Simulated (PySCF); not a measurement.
# One shape, several levels: GaCl (SMILES [Cl][Ga])

Aim: a comparison of 6 runs (HF/STO-3G, HF/3-21G, HF/6-31G, HF/def2-SVP, PBE0/def2-SVP, B3LYP/6-31G*) of GaCl. Input form: a Python script.

The calculation is run with PySCF 2.14.0.

## Step 1: The system as given

The species is GaCl (2 atoms), meant as a singlet with charge 0. SMILES: `[Cl][Ga]`. The coordinates come from a PBE0-D4/def2-TZVP relaxation.

Bond lengths: Cl1–Ga2 2.216 Å.

## Step 2: Energy and gradient at HF/STO-3G (run 1)

Input file job.py:

```python
from pyscf import gto, scf

mol = gto.Mole()
mol.atom = [
    ('Cl', (-0.000000, 0.000000, -0.023560)),
    ('Ga', (0.000000, -0.000000, 2.192160)),
]
mol.basis = 'sto-3g'
mol.spin = 0
mol.verbose = 4
mol.max_memory = 1860
mol.build()

mf = scf.RHF(mol)
mf.conv_tol = 1e-10
mf.kernel()
if not mf.converged:
    mf = mf.newton().run(mf.mo_coeff, mf.mo_occ)

e_tot = mf.e_tot
print('Final energy', e_tot)
grad = mf.nuc_grad_method().kernel()
dip = mf.dip_moment()
pop, q = mf.mulliken_pop()
```

The run is started by

```
$ OMP_NUM_THREADS=1 python job.py
```

The program printed:

```text
PySCF version 2.14.0

[INPUT] num. atoms = 2
[INPUT] num. electrons = 48
[INPUT] charge = 0
[INPUT] spin (= nelec alpha-beta = 2S) = 0
[INPUT] symmetry False subgroup None
[INPUT] Mole.unit = angstrom
[INPUT] Symbol           X                Y                Z      unit          X                Y                Z       unit  Magmom
[INPUT]  1 Cl     0.000000000000   0.000000000000  -0.023560000000 AA    0.000000000000   0.000000000000  -0.044521947495 Bohr   0.0
[INPUT]  2 Ga     0.000000000000   0.000000000000   2.192160000000 AA    0.000000000000   0.000000000000   4.142582021227 Bohr   0.0

nuclear repulsion = 125.862649682649
number of shells = 13
number of NR pGTOs = 81
number of NR cGTOs = 27
basis = sto-3g
ecp = {}

[... 58 lines left out ...]
SCF not converged.
SCF energy = -2355.42329530332
[... 43 lines left out ...]
converged SCF energy = -2355.47356067753
Final energy -2355.4735606775334
[... 8 lines left out ...]
Dipole moment(X, Y, Z, Debye):  0.00001, -0.00000,  2.31283
[... 30 lines left out ...]
charge of    1Ga =      0.42631
```

Wall time 3.3 s (1 thread of Intel Xeon at 2.50GHz (Skylake/Cascade Lake), shared host); peak memory 0.12 GiB.

## Step 3: Energy and forces at HF/3-21G (run 2)

Input file input.py:

```python
import pyscf.grad
from pyscf import gto

mol = gto.M(
    atom=[
    ('Cl', (-0.000000, 0.000000, -0.023560)),
    ('Ga', (0.000000, -0.000000, 2.192160)),
],
    basis='3-21g',
    max_memory=1860,
    verbose=3,
)

calc0 = mol.RHF()
calc0.conv_tol = 1e-10
calc0.kernel()
if not calc0.converged:
    calc0 = calc0.newton().run(calc0.mo_coeff, calc0.mo_occ)

etot = calc0.e_tot
print('E = %.10f Eh' % etot)
grad = calc0.Gradients().kernel()
calc0.analyze()
```

The run is started by

```
$ OMP_NUM_THREADS=1 python input.py
```

The program printed:

```text
converged SCF energy = -2371.20167390854
E = -2371.2016739085 Eh
--------------- RHF gradients ---------------
         x                y                z
0 Cl     0.0000000000    -0.0000000000     0.0233191114
1 Ga    -0.0000000000     0.0000000000    -0.0233191114
----------------------------------------------
**** MO energy ****
MO #1   energy= -376.411840762758  occ= 2
MO #2   energy= -104.065192727739  occ= 2
MO #3   energy= -47.944897643145   occ= 2
MO #4   energy= -42.201744144491   occ= 2
MO #5   energy= -42.2017441444909  occ= 2
MO #6   energy= -42.2015420508482  occ= 2
MO #7   energy= -10.4592088393636  occ= 2
MO #8   energy= -7.9219624308685   occ= 2
MO #9   energy= -7.91939253572429  occ= 2
MO #10  energy= -7.91939253572426  occ= 2
MO #11  energy= -6.35088630065314  occ= 2
MO #12  energy= -4.42335554620103  occ= 2
MO #13  energy= -4.423355546201    occ= 2
MO #14  energy= -4.42174160429861  occ= 2
MO #15  energy= -1.11409425775924  occ= 2
MO #16  energy= -1.10618758812307  occ= 2
MO #17  energy= -1.10618758812307  occ= 2
MO #18  energy= -1.10395796946983  occ= 2
MO #19  energy= -1.10395796946982  occ= 2
MO #20  energy= -1.04429227801657  occ= 2
MO #21  energy= -0.534593660230212 occ= 2
MO #22  energy= -0.443482411209386 occ= 2
MO #23  energy= -0.443482411209382 occ= 2
MO #24  energy= -0.346505715399091 occ= 2
MO #25  energy= 0.0261662285143122 occ= 0
MO #26  energy= 0.0261662285143219 occ= 0
MO #27  energy= 0.107397567216202  occ= 0
MO #28  energy= 0.232368547311451  occ= 0
MO #29  energy= 0.306811113949126  occ= 0
MO #30  energy= 0.306811113949142  occ= 0
MO #31  energy= 0.360132947259151  occ= 0
MO #32  energy= 0.804163618061937  occ= 0
MO #33  energy= 0.848133442140596  occ= 0
MO #34  energy= 0.848133442140621  occ= 0
MO #35  energy= 0.960697659671495  occ= 0
 ** Mulliken atomic charges  **
charge of    0Cl =     -0.40545
charge of    1Ga =      0.40545
Dipole moment(X, Y, Z, Debye):  0.00000,  0.00000,  3.30992
```

Run time: 2.5 s. Hardware: 1 thread of Intel Xeon at 2.50GHz (Skylake/Cascade Lake), shared host; peak memory 0.12 GiB.

Runs 3 to 4 aren't shown in full; the table further down has their settings and results.

## Step 4: Energy and gradient at PBE0/def2-SVP (run 5)

Input file run.py:

```python
from pyscf import gto, dft

system = gto.Mole()
system.atom = '''
Cl   0.000000   0.000000  -0.023560
Ga   0.000000   0.000000   2.192160
'''
system.verbose = 4
system.charge = 0
system.basis = 'def2-svp'
system.max_memory = 1860
system.build()

mf = dft.RKS(system)
mf.xc = 'pbe0'
mf.conv_tol = 1e-10
mf.grids.level = 5
mf.kernel()
if not mf.converged:
    mf = mf.newton().run(mf.mo_coeff, mf.mo_occ)

e_final = mf.e_tot
print('E = %.10f Eh' % e_final)
grad = mf.nuc_grad_method().kernel()
dip = mf.dip_moment()
pop, q = mf.mulliken_pop()
```

The run is started by

```
$ OMP_NUM_THREADS=1 python run.py
```

The program printed:

```text
PySCF version 2.14.0

[INPUT] num. atoms = 2
[INPUT] num. electrons = 48
[INPUT] charge = 0
[INPUT] spin (= nelec alpha-beta = 2S) = 0
[INPUT] symmetry False subgroup None
[INPUT] Mole.unit = angstrom
[INPUT] Symbol           X                Y                Z      unit          X                Y                Z       unit  Magmom
[INPUT]  1 Cl     0.000000000000   0.000000000000  -0.023560000000 AA    0.000000000000   0.000000000000  -0.044521947495 Bohr   0.0
[INPUT]  2 Ga     0.000000000000   0.000000000000   2.192160000000 AA    0.000000000000   0.000000000000   4.142582021227 Bohr   0.0

nuclear repulsion = 125.862649682649
number of shells = 20
number of NR pGTOs = 110
number of NR cGTOs = 50
basis = def2-svp
ecp = {}

[... 50 lines left out ...]
converged SCF energy = -2384.32194761522
[... 10 lines left out ...]
Dipole moment(X, Y, Z, Debye): -0.00000, -0.00000,  2.02562
[... 53 lines left out ...]
charge of    1Ga =      0.32374
```

It took 9.3 s on 1 thread of Intel Xeon at 2.50GHz (Skylake/Cascade Lake), shared host; peak memory 0.51 GiB.

## Step 5: Energy and gradient at B3LYP/6-31G(d) (Cartesian functions) (run 6)

Input file calc.py:

```python
# ClGa
from pyscf import gto, dft

mol = gto.M(
    atom='Cl -0.000000 0.000000 -0.023560; Ga 0.000000 -0.000000 2.192160',
    cart=True,
    basis='6-31g*',
    verbose=4,
    max_memory=1860,
)

mf = dft.RKS(mol, xc='b3lyp')
mf.grids.level = 5
mf.conv_tol = 1e-10
mf.kernel()
if not mf.converged:
    mf = mf.newton().run(mf.mo_coeff, mf.mo_occ)

e_final = mf.e_tot
print('E = %.10f Eh' % e_final)
grad = mf.nuc_grad_method().kernel()
mf.analyze()
```

The run is started by

```
$ OMP_NUM_THREADS=1 python calc.py
```

The program printed:

```text
PySCF version 2.14.0

[INPUT] num. atoms = 2
[INPUT] num. electrons = 48
[INPUT] charge = 0
[INPUT] spin (= nelec alpha-beta = 2S) = 0
[INPUT] symmetry False subgroup None
[INPUT] Mole.unit = angstrom
[INPUT] Cartesian GTO integrals (6d 10f)
[INPUT] Symbol           X                Y                Z      unit          X                Y                Z       unit  Magmom
[INPUT]  1 Cl     0.000000000000   0.000000000000  -0.023560000000 AA    0.000000000000   0.000000000000  -0.044521947495 Bohr   0.0
[INPUT]  2 Ga     0.000000000000   0.000000000000   2.192160000000 AA    0.000000000000   0.000000000000   4.142582021227 Bohr   0.0

nuclear repulsion = 125.862649682649
number of shells = 20
number of NR pGTOs = 152
number of NR cGTOs = 54
basis = 6-31g*
ecp = {}

[... 68 lines left out ...]
Two-electron Energy =                 1059.014325797994843
[... 9 lines left out ...]
MO #6   energy= -40.7251740102349  occ= 2
[... 7 lines left out ...]
MO #14  energy= -3.81255263974776  occ= 2
[... 7 lines left out ...]
MO #22  energy= -0.311745839361162 occ= 2
[... 7 lines left out ...]
MO #30  energy= 0.131380975285035  occ= 0
[... 7 lines left out ...]
MO #38  energy= 0.507363267515497  occ= 0
[... 7 lines left out ...]
MO #46  energy= 1.23400576748926   occ= 0
[... 7 lines left out ...]
MO #54  energy= 73.7889639723635   occ= 0
[... 59 lines left out ...]
Dipole moment(X, Y, Z, Debye): -0.00000, -0.00000,  2.35751
```

It took 17 s on 1 thread of Intel Xeon at 2.50GHz (Skylake/Cascade Lake), shared host; peak memory 0.54 GiB.

## Step 6: Overview of the runs

| run | level | integration grid | Cartesian functions | energy (Eh) | dipole moment (D) | HOMO energy (eV) | LUMO energy (eV) | wall time |
| --- | --- | --- | --- | --- | --- | --- | --- | --- |
| 1 | HF/STO-3G | – | no | -2355.473561 | 2.31 | -7.16 | 4.30 | 3.3 s |
| 2 | HF/3-21G | – | no | -2371.201674 | 3.31 | -9.43 | 0.71 | 2.5 s |
| 3 | HF/6-31G | – | no | -2382.458447 | 3.45 | -9.61 | 0.61 | 6.6 s |
| 4 | HF/def2-SVP | – | no | -2382.425930 | 2.16 | -9.45 | 1.05 | 4.2 s |
| 5 | PBE0/def2-SVP | 5 | no | -2384.321948 | 2.03 | -7.39 | -1.58 | 9.3 s |
| 6 | B3LYP/6-31G* (Cartesian functions) | 5 | yes | -2384.898834 | 2.36 | -7.37 | -1.93 | 17 s |

## Step 7: Results

```
                       quantity           value
            run 6: total energy  -2384.89883 Eh
           run 6: dipole moment          2.36 D
             run 6: HOMO energy        -7.37 eV
             run 6: LUMO energy        -1.93 eV
           run 6: HOMO–LUMO gap         5.44 eV
run 6: largest force on an atom      0.465 eV/Å
```

In words: The dipole moment (its size) runs from 2.03 D (PBE0/def2-SVP) to 3.45 D (HF/6-31G). The two ends differ in method and basis. The HOMO–LUMO gap runs from 5.44 eV (B3LYP/6-31G*) to 11.46 eV (HF/STO-3G). Totals of different functionals can't be ranked against each other. In run 1 the basis is minimal, so the values are rough. All runs together took 43 s, the longest 17 s.
